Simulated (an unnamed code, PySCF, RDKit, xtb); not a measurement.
**Which structure has the formula BPNH2F3?**

Given the formula BPNH2F3 and nothing else, which arrangement of the atoms is the most stable in the gas at 298.15 K, and what are its properties?

Plan: many cheap relaxations first (GFN2-xTB), then density-functional screening, relaxation at PBE0-D3(BJ)/def2-SVP, vibrations and a final energy. The numbers are computed, not measured.

7 further runs of the same task are left out: 7 set aside as unsound or not needed.

### Step 1. Drawing up candidates

All bonding patterns within simple valence rules are listed by program: one Lewis structure each, at most two rings and one unusual centre or charged pair. O–O, O–halogen and N–halogen bonds and N–N–N chains are not drawn. That gives 29 candidates.

c017 NP(F)(F)=BF; c051 N=[P@H+][B-](F)(F)F; c059 N=P(F)(F)BF; c086 N=[P@+](F)[BH-](F)F; c088 N=[BH-][P+](F)(F)F; c089 NB=P(F)(F)F; c143 F[BH2-][N+]#P(F)F; c183 F[P@H]#[N+][BH-](F)F; c265 F[B-](F)(F)[NH+]=P; c278 FBNP(F)F; c346 N[P@](F)B(F)F; c365 F[P@H]NB(F)F; c406 F[P@H2+][N-]B(F)F; c437 F/P=[NH+]\[BH-](F)F; c446 NB(F)P(F)F; c451 F[P-][NH2+]B(F)F; c461 BN=P(F)(F)F; c563 FP1(F)(F)BN1; c565 F/P=[NH+]/[BH-](F)F; c648 N=[P@H](F)B(F)F; c651 F[P@@H+]1N[B-]1(F)F; c683 FBN=[PH](F)F; c732 N=[B-](F)[PH+](F)F; c791 F[P@@H]#[N+][BH-](F)F; c796 F[B-]1=P(F)(F)[NH2+]1; c846 N=[P@@H+][B-](F)(F)F; c899 F[B@@H-]1N[P+]1(F)F; c938 F[P@]1[NH2+][B-]1(F)F; c943 N=[P@@+](F)[BH-](F)F.

Candidates are built by distance geometry, with a force field where one applies, in up to four conformers (letters a to d). 6 starts with atoms placed at random are added, to find patterns that the rules miss.

### Step 2. First filter: tight binding

All 55 starts are relaxed the same way. One of them, c059a (enumerated, embedded by distance geometry and UFF), in full:

The input, start.xyz:

```xyz
8
c059a
B      0.789516    -1.355382     0.968198
F      1.274075    -1.025736    -1.860488
F      0.128305     1.071766    -0.482542
F      0.986917    -2.804331     1.056201
N     -1.221571    -1.181323    -0.969417
P      0.204436    -0.602145    -0.635188
H     -1.339668    -2.189404    -1.178782
H      1.034012    -0.674821     1.896659
```

Launch:

```console
$ xtb start.xyz --gfn 2 --opt
```

Log, shortened:

```text
* xtb version 6.7.1
[...]
          :  # basis functions                  32          :
[...]
          :  # electrons                        36          :
[...]
          :  Hamiltonian                  GFN2-xTB          :
[...]
          :  net charge                          0          :
          :  unpaired electrons                  0          :
[...]
   *** convergence criteria satisfied after 16 iterations ***
[...]
   *** GEOMETRY OPTIMIZATION CONVERGED AFTER 15 ITERATIONS ***
[...]
   *** convergence criteria satisfied after 3 iterations ***
[...]
         ::                     SUMMARY                     ::
         :::::::::::::::::::::::::::::::::::::::::::::::::::::
         :: total energy             -21.998979145173 Eh    ::
         :: gradient norm              0.000770396553 Eh/a0 ::
         :: HOMO-LUMO gap              2.043642830150 eV    ::
         ::.................................................::
         :: SCC energy               -22.105593787895 Eh    ::
         :: -> isotropic ES            0.078243869402 Eh    ::
         :: -> anisotropic ES          0.002635085286 Eh    ::
         :: -> anisotropic XC         -0.001867598124 Eh    ::
         :: -> dispersion             -0.004449710620 Eh    ::
         :: repulsion energy           0.106614642722 Eh    ::
         :: add. restraining           0.000000000000 Eh    ::
         :: total charge               0.000000000000 e     ::
         :::::::::::::::::::::::::::::::::::::::::::::::::::::
[...]
        18        2.0000           -0.4111179             -11.1871 (HOMO)
        19                         -0.3360154              -9.1434 (LUMO)
[...]
          | TOTAL ENERGY              -21.998979145173 Eh   |
          | GRADIENT NORM               0.000770396553 Eh/α |
          | HOMO-LUMO GAP               2.043642830150 eV   |
           -------------------------------------------------
[...]
```

### Step 3. What the search left

53 of the 55 relaxations converged; 15 ended on a minimum already found. 38 distinct structures remain, the lowest 22 here:

```tsv
label	start	SMILES after	spin	energy (kcal/mol)	note
c278b	drawn and random	FBNP(F)F	singlet	0.0	
c278c	drawn	FBNP(F)F	singlet	0.0	
c365b	drawn	F[P@H]NB(F)F	singlet	3.4	
c651a	drawn	F[P@H]NB(F)F	singlet	4.3	bonds changed
c406b	drawn	F[P@H2+][N-]B(F)F	singlet	20.1	
c406c	drawn	F[P@H2+][N-]B(F)F	singlet	20.3	
c683c	drawn	FBN=[PH](F)F	singlet	23.3	
c446b	drawn	NB(F)P(F)F	singlet	26.1	
c446a	drawn	NB(F)P(F)F	singlet	26.1	
c446c	drawn	NB(F)P(F)F	singlet	26.1	
c683a	drawn	FBN=[PH](F)F	singlet	26.7	
c565a	drawn	F/P=[NH+]/[BH-](F)F	singlet	30.9	
c565b	drawn	F/P=[NH+]/[BH-](F)F	singlet	32.5	
c265a	drawn	F[B-](F)(F)[NH+]=P	singlet	32.5	
c437a	drawn	F/P=[NH+]\[BH-](F)F	singlet	36.2	
c437b	drawn	F/P=[NH+]\[BH-](F)F	singlet	37.9	
c143a	drawn	FB=NP(F)F.[H][H]	singlet	38.8	fell apart
c563a	drawn	FP(F)F.[H]/B=N/[H]	singlet	39.9	fell apart
c461a	drawn	BN=P(F)(F)F	singlet	40.5	
c346b	drawn	N[P@](F)B(F)F	singlet	41.0	
c346c	drawn	N[P@](F)B(F)F	singlet	41.0	
c346a	drawn	N[P@](F)B(F)F	singlet	41.2
```

### Step 4. Second filter: single points

A choice of the minima (the low ones first, few conformers of a pattern, up to a cap) and the lowest that fell apart get a single point at r2SCAN-D4/def2-SVP on the tight-binding geometry, and one at HF/STO-3G for comparison. The lowest singlets are also tried as triplets at the same geometry (label ending in t). Within 30 kcal/mol but not screened, among others: c446c. The first, c278b:

The input, input.yaml:

```yaml
crystal:
  periodic: [false, false, false]
  atoms:
    - symbol: B
      position_ang: [-1.880270, 0.939170, 2.158142]
    - symbol: F
      position_ang: [-2.580198, -0.116651, 1.781274]
    - symbol: F
      position_ang: [1.354321, -0.621071, 2.961051]
    - symbol: F
      position_ang: [1.430874, 0.135471, 0.754995]
    - symbol: "N"
      position_ang: [-0.486588, 0.800156, 2.148879]
    - symbol: P
      position_ang: [0.336286, -0.608396, 1.695569]
    - symbol: H
      position_ang: [-2.433904, 1.917610, 2.474557]
    - symbol: H
      position_ang: [0.114240, 1.568092, 2.426191]
basis:
  gaussian:
    orbitals: def2-SVP
hamiltonian:
  xc: {name: r2SCAN}
  dispersion: d4
scf:
  lower_state_search: off
output: {orbitals: {seedname: orbitals}}
```

Launch:

```console
$ dft run input.yaml --threads 1 --pin off --max-ram 2610MiB --events-out events.jsonl --progress --plain --runs-dir runs
```

Log, shortened:

```text
Warning: RAYON_NUM_THREADS=1 ignored (pool sized by the plan → 1); use --threads N
Functional definition: r2SCAN
  name "r2SCAN"
[...]
1093 factors; their error is unknown
[...]
mean field -19626.16876614 eV, -721.2483990606 hartree, gradient 2.3e-6 eV, S^2 0.000000; 0 other end points of the search recorded, 0 dependent functions left out
reference -19626.16877423 eV, -721.2483993578 hartree; 28, 28 occupied and 70, 70 virtual orbitals, 1093 factors
Total energy: -19626.20875764 eV, -721.2498687210 hartree
Checks for a lower state left out: stability, starts, cluster_reference, orbital_swaps, neighbouring_geometries, increment
```

It took 1.5 s on 1 thread of Intel Xeon 6975P-C (Granite Rapids), shared host.

Relative energies in kcal/mol, each column from its lowest structure that stays in one piece:

```tsv
label	SMILES	spin	GFN2-xTB	HF/STO-3G	r2SCAN-D4/def2-SVP
c365b	F[P@H]NB(F)F	singlet	3.4	0.0	0.0
c651a	F[P@H]NB(F)F	singlet	4.3	0.2	1.2
c278c	FBNP(F)F	singlet	0.0	30.4	18.6
c278b	FBNP(F)F	singlet	0.0	30.8	19.6
c406b	F[P@H2+][N-]B(F)F	singlet	20.1	92.1	19.8
c406c	F[P@H2+][N-]B(F)F	singlet	20.3	92.2	20.1
c446a	NB(F)P(F)F	singlet	26.1	48.3	30.6
c446b	NB(F)P(F)F	singlet	26.1	48.4	30.6
c683a	FBN=[PH](F)F	singlet	26.7	131.6	40.9
c683c	FBN=[PH](F)F	singlet	23.3	128.6	41.1
c143a	FB=NP(F)F.[H][H]	singlet	38.8	96.5	65.3
c365bt	F[P@H]NB(F)F	triplet	–	–	112.6
c278ct	FBNP(F)F	triplet	–	–	143.1
```

Measured from c365b, GFN2-xTB misplaces c278b by 23 kcal/mol against r2SCAN-D4/def2-SVP, so minima dropped on its energies alone could hide the lowest isomer.

### Step 5. Patterns that tight binding lost

Some ordinary bonding patterns rearranged or fell apart under GFN2-xTB. Their starts are relaxed at r2SCAN-D4/def2-SVP instead (label ending in r). The first, c563ar:

The input, input.yaml:

```yaml
crystal:
  periodic: [false, false, false]
  atoms:
    - {symbol: B, position_ang: [-1.440955, -2.385082, -0.275036]}
    - {symbol: F, position_ang: [-3.398301, -0.609224, 0.407194]}
    - {symbol: F, position_ang: [-2.201495, 1.021087, -0.999264]}
    - {symbol: F, position_ang: [-2.721925, -1.067766, -2.278329]}
    - {symbol: "N", position_ang: [-0.589744, -1.085479, -0.285374]}
    - {symbol: P, position_ang: [-2.164460, -0.604056, -0.720011]}
    - {symbol: H, position_ang: [-1.515066, -3.574067, -0.207478]}
    - {symbol: H, position_ang: [0.005830, -1.116330, -1.151171]}
basis:
  gaussian:
    orbitals: def2-SVP
hamiltonian:
  xc: r2scan
  dispersion: d4
scf:
  lower_state_search: "off"
relax:
  f_tol: 0.01
output:
  orbitals: {seedname: orbitals}
```

Launch:

```console
$ dft run input.yaml --threads 1 --pin off --max-ram 2610MiB --events-out events.jsonl --progress --plain --runs-dir runs
```

Log, shortened:

```text
Warning: RAYON_NUM_THREADS=1 ignored (pool sized by the plan → 1); use --threads N
[...]
[... 2 set-up lines as earlier in the session ...]
[...]
1093 factors; their error is unknown
[...]
mean field -19620.93715671 eV, -721.0561409603 hartree, gradient 8.5e-6 eV, S^2 0.000000; 0 other end points of the search recorded, 0 dependent functions left out
[...]
reference -19620.93716396 eV, -721.0561412266 hartree; 28, 28 occupied and 70, 70 virtual orbitals, 1093 factors
[...]
Atom 4 at    -0.700082    -1.343728    -1.007185 Å, force    -0.003793     0.001478     0.000015 eV/Å
Atom 5 at    -2.365108    -0.782861    -0.687276 Å, force     0.002389    -0.000198    -0.000004 eV/Å
Atom 6 at    -1.194260    -3.283184     0.385134 Å, force    -0.000667     0.000501    -0.000061 eV/Å
Atom 7 at     0.224173    -1.250904    -1.434146 Å, force     0.001152    -0.001546     0.000987 eV/Å
Dipole moment:     0.536589    -0.275171    -0.045030 e Å
Checks for a lower state left out: stability, starts, cluster_reference, orbital_swaps, neighbouring_geometries, increment
```

Wall time 42 s (1 thread of Intel Xeon 6975P-C (Granite Rapids), shared host).

Energies at r2SCAN-D4/def2-SVP after that relaxation, from the lowest structure of the screen (which was not relaxed at this level):

```tsv
label	SMILES	spin	energy (kcal/mol)
c563ar	FP1(F)(F)BN1	singlet	74.6
c732ar	[H][P@TB1]1(F)(F)NB1F	singlet	66.5
```

### Step 6. Refinement at PBE0-D3(BJ)/def2-SVP

5 candidates are relaxed at PBE0-D3(BJ)/def2-SVP (chosen among the lowest in one piece). The first, c365b:

The input, input.yaml:

```yaml
crystal:
  periodic: [false, false, false]
  atoms:
    - symbol: B
      position_ang: [-1.413420, -1.986555, -1.469847]
    - symbol: F
      position_ang: [-3.453575, 0.090133, 0.179362]
    - symbol: F
      position_ang: [-0.973896, -2.303623, -2.671712]
    - symbol: F
      position_ang: [-1.914059, -2.968781, -0.743837]
    - symbol: N
      position_ang: [-1.320933, -0.683486, -0.966996]
    - symbol: P
      position_ang: [-1.865466, -0.085399, 0.549439]
    - symbol: H
      position_ang: [-2.083031, -1.365221, 1.094989]
    - symbol: H
      position_ang: [-0.891151, 0.005815, -1.568303]
basis:
  gaussian:
    orbitals: def2-SVP
hamiltonian:
  xc: pbe0
  dispersion: d3bj
scf:
  lower_state_search: "off"
relax:
  f_tol: 0.003
```

Launch:

```console
$ dft run input.yaml --threads 1 --pin off --max-ram 2610MiB --events-out events.jsonl --progress --plain --runs-dir runs
```

Log, shortened:

```text
Warning: RAYON_NUM_THREADS=1 ignored (pool sized by the plan → 1); use --threads N
[...]
Functional definition: PBE0
  name "PBE0"
[...]
1030 factors; integrals over basis functions are off by at most 2.9e-4 eV
[...]
mean field -19618.56847226 eV, -720.9690934123 hartree, gradient 7.1e-6 eV, S^2 0.000000; 0 other end points of the search recorded, 0 dependent functions left out
[...]
Atom 4 at    -1.285324    -0.690049    -0.951238 Å, force    -0.000716     0.000572     0.001447 eV/Å
Atom 5 at    -1.918485    -0.055563     0.506696 Å, force    -0.000513    -0.000899    -0.000725 eV/Å
Atom 6 at    -1.970064    -1.318716     1.172621 Å, force     0.000090     0.000058     0.000548 eV/Å
Atom 7 at    -0.838806    -0.008098    -1.557277 Å, force     0.000496     0.000054    -0.000753 eV/Å
Dipole moment:     0.342115     0.204356     0.032095 e Å
Checks for a lower state left out: stability, starts, cluster_reference, orbital_swaps, neighbouring_geometries, increment
```

Run time: 24 s. Hardware: 1 thread of Intel Xeon 6975P-C (Granite Rapids), shared host.

Energy change by step (eV): 0.0000, -0.0473, -0.0519, -0.0539, -0.0575, -0.0585, -0.0594, -0.0595, -0.0596, -0.0596, -0.0596, -0.0596, -0.0596.

After the run. Bond lengths: B1–F3 1.323 Å, B1–F4 1.321 Å, B1–N5 1.418 Å, F2–P6 1.628 Å, N5–P6 1.711 Å, P6–H7 1.429 Å, N5–H8 1.016 Å. Angles: F3–B1–F4 118.3°, F3–B1–N5 120.3°, F4–B1–N5 121.4°, B1–N5–P6 128.5°, F2–P6–N5 102.1°, B1–N5–H8 116.2°, P6–N5–H8 115.0°, F2–P6–H7 95.8°, N5–P6–H7 94.7°.

### Step 7. The relaxed candidates

```tsv
label	spin	r2SCAN-D4/def2-SVP (kcal/mol)	PBE0-D3(BJ)/def2-SVP, relaxed (kcal/mol)	time
c365b	singlet	0.0	0.0	24 s
c651a	singlet	1.2	0.4	19 s
c278c	singlet	18.6	18.9	17 s
c278b	singlet	19.6	19.9	18 s
c406b	singlet	19.8	20.4	41 s
```

c365b: Bond lengths: B1–F3 1.323 Å, B1–F4 1.321 Å, B1–N5 1.418 Å, F2–P6 1.628 Å, N5–P6 1.711 Å, P6–H7 1.429 Å, N5–H8 1.016 Å. Angles: F3–B1–F4 118.3°, F3–B1–N5 120.3°, F4–B1–N5 121.4°, B1–N5–P6 128.5°, F2–P6–N5 102.1°, B1–N5–H8 116.2°, P6–N5–H8 115.0°, F2–P6–H7 95.8°, N5–P6–H7 94.7°.

c651a: Bond lengths: B1–F3 1.320 Å, B1–F4 1.323 Å, B1–N5 1.418 Å, F2–P6 1.627 Å, N5–P6 1.710 Å, P6–H7 1.433 Å, N5–H8 1.017 Å. Angles: F3–B1–F4 118.4°, F3–B1–N5 121.4°, F4–B1–N5 120.2°, B1–N5–P6 124.0°, F2–P6–N5 101.7°, B1–N5–H8 116.2°, P6–N5–H8 119.4°, F2–P6–H7 95.3°, N5–P6–H7 95.0°.

c278c: Bond lengths: B1–F2 1.326 Å, B1–N5 1.415 Å, F3–P6 1.612 Å, F4–P6 1.612 Å, N5–P6 1.696 Å, B1–H7 1.205 Å, N5–H8 1.021 Å. Angles: F2–B1–N5 119.0°, B1–N5–P6 122.9°, F3–P6–F4 95.2°, F3–P6–N5 98.5°, F4–P6–N5 98.5°, F2–B1–H7 120.0°, N5–B1–H7 121.0°, B1–N5–H8 119.1°, P6–N5–H8 118.0°.

c278b: Bond lengths: B1–F2 1.327 Å, B1–N5 1.417 Å, F3–P6 1.613 Å, F4–P6 1.613 Å, N5–P6 1.702 Å, B1–H7 1.206 Å, N5–H8 1.019 Å. Angles: F2–B1–N5 119.3°, B1–N5–P6 125.9°, F3–P6–F4 95.2°, F3–P6–N5 98.0°, F4–P6–N5 97.9°, F2–B1–H7 119.8°, N5–B1–H7 120.9°, B1–N5–H8 117.7°, P6–N5–H8 116.4°.

### Step 8. Harmonic analysis of the finalists

The lowest few in one piece go on as finalists (c278b, c406b drop out). Harmonic vibrations at PBE0-D3(BJ)/def2-SVP test each finalist and give the zero-point energy and the thermal terms. The first, c365b:

The input, input.yaml:

```yaml
crystal:
  periodic: [false, false, false]
  atoms:
    - {symbol: B, position_ang: [-1.427409, -1.998577, -1.479842]}
    - {symbol: F, position_ang: [-3.511435, 0.023324, 0.179615]}
    - {symbol: F, position_ang: [-0.948253, -2.291069, -2.677904]}
    - {symbol: F, position_ang: [-2.015757, -2.958369, -0.789574]}
    - {symbol: "N", position_ang: [-1.285324, -0.690049, -0.951238]}
    - {symbol: P, position_ang: [-1.918485, -0.055563, 0.506696]}
    - {symbol: H, position_ang: [-1.970064, -1.318716, 1.172621]}
    - {symbol: H, position_ang: [-0.838806, -0.008098, -1.557277]}
basis:
  gaussian:
    orbitals: def2-SVP
hamiltonian:
  xc: {name: PBE0}
  dispersion: d3bj
scf:
  lower_state_search: off
phonons: {}
```

Launch:

```console
$ dft run input.yaml --threads 1 --pin off --max-ram 2610MiB --events-out events.jsonl --progress --plain --runs-dir runs
```

Log, shortened:

```text
Warning: RAYON_NUM_THREADS=1 ignored (pool sized by the plan → 1); use --threads N
[... 2 set-up lines as earlier in the session ...]
[...]
1029 factors; integrals over basis functions are off by at most 2.9e-4 eV
[...]
mean field -19618.62842941 eV, -720.9712967970 hartree, gradient 7.0e-6 eV, S^2 0.000000; 0 other end points of the search recorded, 0 dependent functions left out
[...]
Atom 6 at    -1.970064    -1.318716     1.172621 Å, force     0.000055     0.000100     0.000310 eV/Å
Atom 7 at    -0.838806    -0.008098    -1.557277 Å, force     0.000511     0.000073    -0.000759 eV/Å
Dipole moment:     0.342114     0.204359     0.032094 e Å
Vibrations: 75.75 84.36 184.82 328.01 411.75 514.76 617.54 692.13 748.13 833.92 959.57 975.62 1011.41 1267.15 1465.15 1499.55 2402.47 3635.11 cm⁻¹, zero-point energy 1.097706 eV
Checks for a lower state left out: stability, starts, cluster_reference, orbital_swaps, neighbouring_geometries, increment
```

Run time: 72 s. Hardware: 1 thread of Intel Xeon 6975P-C (Granite Rapids), shared host.

### Step 9. Thermal terms of the finalists

At 298.15 K and 1 atm, ideal gas, rigid rotor and harmonic oscillator:

```tsv
label	SMILES	spin	point group	lowest mode (cm⁻¹)	zero-point (kcal/mol)	G − E (kcal/mol)
c365b	F[P@H]NB(F)F	singlet	C1	76	25.3	5.0
c651a	F[P@H]NB(F)F	singlet	C1	72	25.2	4.9
c278c	FBNP(F)F	singlet	Cs	68	24.8	4.9
```

Chiral structures get −RT ln 2 for their mirror image.

### Step 10. The final energy

Single points at CCSD(T)/def2-SVP + MP2/def2-TZVPP - MP2/def2-SVP on the refined geometries decide the order.

c365b, CCSD(T)/def2-SVP:

input.yaml, as its differences from that of step 8:

```diff
@@ -7,3 +7,3 @@
     - {symbol: F, position_ang: [-2.015757, -2.958369, -0.789574]}
-    - {symbol: "N", position_ang: [-1.285324, -0.690049, -0.951238]}
+    - {symbol: N, position_ang: [-1.285324, -0.690049, -0.951238]}
     - {symbol: P, position_ang: [-1.918485, -0.055563, 0.506696]}
@@ -14,7 +14,4 @@
     orbitals: def2-SVP
-hamiltonian:
-  xc: {name: PBE0}
-  dispersion: d3bj
-scf:
-  lower_state_search: off
-phonons: {}
+correlation:
+  method: ccsd_t
+  frozen_orbitals: {B: 1, H: 0, "N": 1, P: 5, F: 1}
```

Launch:

```console
$ dft run input.yaml --threads 1 --pin off --max-ram 2610MiB --events-out events.jsonl --progress --plain --runs-dir runs
```

Log, shortened:

```text
Warning: RAYON_NUM_THREADS=1 ignored (pool sized by the plan → 1); use --threads N
Functional definition: HF
  name "HF"
[...]
931 factors; integrals over basis functions are off by at most 9.8e-4 eV
[...]
mean field -19569.02977831 eV, -719.1485799880 hartree, gradient 2.5e-6 eV, S^2 0.000000; 0 other end points of the search recorded, 0 dependent functions left out
10 core orbitals not correlated: weight in the atoms' cores, before any rotation towards them, 1.000 or more for the frozen orbitals, at most 0.000 for the correlated occupied ones
reference -19569.02977831 eV, -719.1485799880 hartree; 18, 18 occupied and 70, 70 virtual orbitals, 931 factors
second order -24.64387945 eV of doubles, -0.00000000 eV of singles
cycle   1  -24.79148251 eV  change   -1.5e-1 eV  update   1.1e-1
[...]
cycle   9  -25.46253862 eV  change   -4.8e-6 eV  update   2.1e-5
perturbative correction -0.53519730 eV, -0.0196681380 hartree
Total energy: -19595.02751423 eV, -720.1039791611 hartree
```

Run time: 8.7 s. Hardware: 1 thread of Intel Xeon 6975P-C (Granite Rapids), shared host.

### Step 11. c365b at MP2/def2-TZVPP

input.yaml, as its differences from that of step 10:

```diff
@@ -7,3 +7,3 @@
     - {symbol: F, position_ang: [-2.015757, -2.958369, -0.789574]}
-    - {symbol: N, position_ang: [-1.285324, -0.690049, -0.951238]}
+    - {symbol: "N", position_ang: [-1.285324, -0.690049, -0.951238]}
     - {symbol: P, position_ang: [-1.918485, -0.055563, 0.506696]}
@@ -13,5 +13,5 @@
   gaussian:
-    orbitals: def2-SVP
+    orbitals: def2-TZVPP
 correlation:
-  method: ccsd_t
+  method: mp2
   frozen_orbitals: {B: 1, H: 0, "N": 1, P: 5, F: 1}
```

Launch:

```console
$ dft run input.yaml --threads 1 --pin off --max-ram 2610MiB --events-out events.jsonl --progress --plain --runs-dir runs
```

Log, shortened:

```text
Warning: RAYON_NUM_THREADS=1 ignored (pool sized by the plan → 1); use --threads N
[... 2 set-up lines as earlier in the session ...]
[...]
1420 factors; integrals over basis functions are off by at most 1.1e-3 eV
[...]
mean field -19585.43690986 eV, -719.7515309513 hartree, gradient 6.3e-6 eV, S^2 0.000000; 0 other end points of the search recorded, 0 dependent functions left out
10 core orbitals not correlated: weight in the atoms' cores, before any rotation towards them, 1.000 or more for the frozen orbitals, at most 0.000 for the correlated occupied ones
reference -19585.43690986 eV, -719.7515309513 hartree; 18, 18 occupied and 197, 197 virtual orbitals, 1420 factors
second order -32.30384061 eV of doubles, -0.00000000 eV of singles
Total energy: -19617.74075047 eV, -720.9386751974 hartree
```

Run time: 5.4 s. Hardware: 1 thread of Intel Xeon 6975P-C (Granite Rapids), shared host.

### Step 12. c651a at CCSD(T)/def2-SVP

The input, input.yaml:

```yaml
crystal:
  periodic: [false, false, false]
  atoms:
    - {symbol: B, position_ang: [-1.663788, -1.567111, -2.027861]}
    - {symbol: F, position_ang: [-3.148243, -1.128382, 1.236531]}
    - {symbol: F, position_ang: [-1.783811, -2.881310, -2.065853]}
    - {symbol: F, position_ang: [-1.624104, -0.905485, -3.173076]}
    - {symbol: "N", position_ang: [-1.567731, -0.870006, -0.797342]}
    - {symbol: P, position_ang: [-1.678923, -1.618248, 0.736713]}
    - {symbol: H, position_ang: [-0.955492, -0.593022, 1.429569]}
    - {symbol: H, position_ang: [-1.532448, 0.144365, -0.856960]}
basis:
  gaussian: {orbitals: def2-SVP}
correlation: {method: ccsd_t, frozen_orbitals: {B: 1, H: 0, "N": 1, P: 5, F: 1}}
```

Launch:

```console
$ dft run input.yaml --threads 1 --pin off --max-ram 2610MiB --events-out events.jsonl --progress --plain --runs-dir runs
```

Log, shortened:

```text
Warning: RAYON_NUM_THREADS=1 ignored (pool sized by the plan → 1); use --threads N
[... 2 set-up lines as earlier in the session ...]
[...]
931 factors; integrals over basis functions are off by at most 1.3e-3 eV
[...]
mean field -19569.02580909 eV, -719.1484341221 hartree, gradient 2.4e-6 eV, S^2 0.000000; 0 other end points of the search recorded, 0 dependent functions left out
10 core orbitals not correlated: weight in the atoms' cores, before any rotation towards them, 1.000 or more for the frozen orbitals, at most 0.000 for the correlated occupied ones
reference -19569.02580909 eV, -719.1484341221 hartree; 18, 18 occupied and 70, 70 virtual orbitals, 931 factors
second order -24.63376718 eV of doubles, -0.00000000 eV of singles
cycle   1  -24.78633176 eV  change   -1.5e-1 eV  update   1.1e-1
[...]
cycle   9  -25.45556160 eV  change   -5.9e-6 eV  update   2.2e-5
perturbative correction -0.53273830 eV, -0.0195777712 hartree
Total energy: -19595.01410899 eV, -720.1034865278 hartree
```

Wall time 8.7 s (1 thread of Intel Xeon 6975P-C (Granite Rapids), shared host).

(Continued in part 2 of 2.)
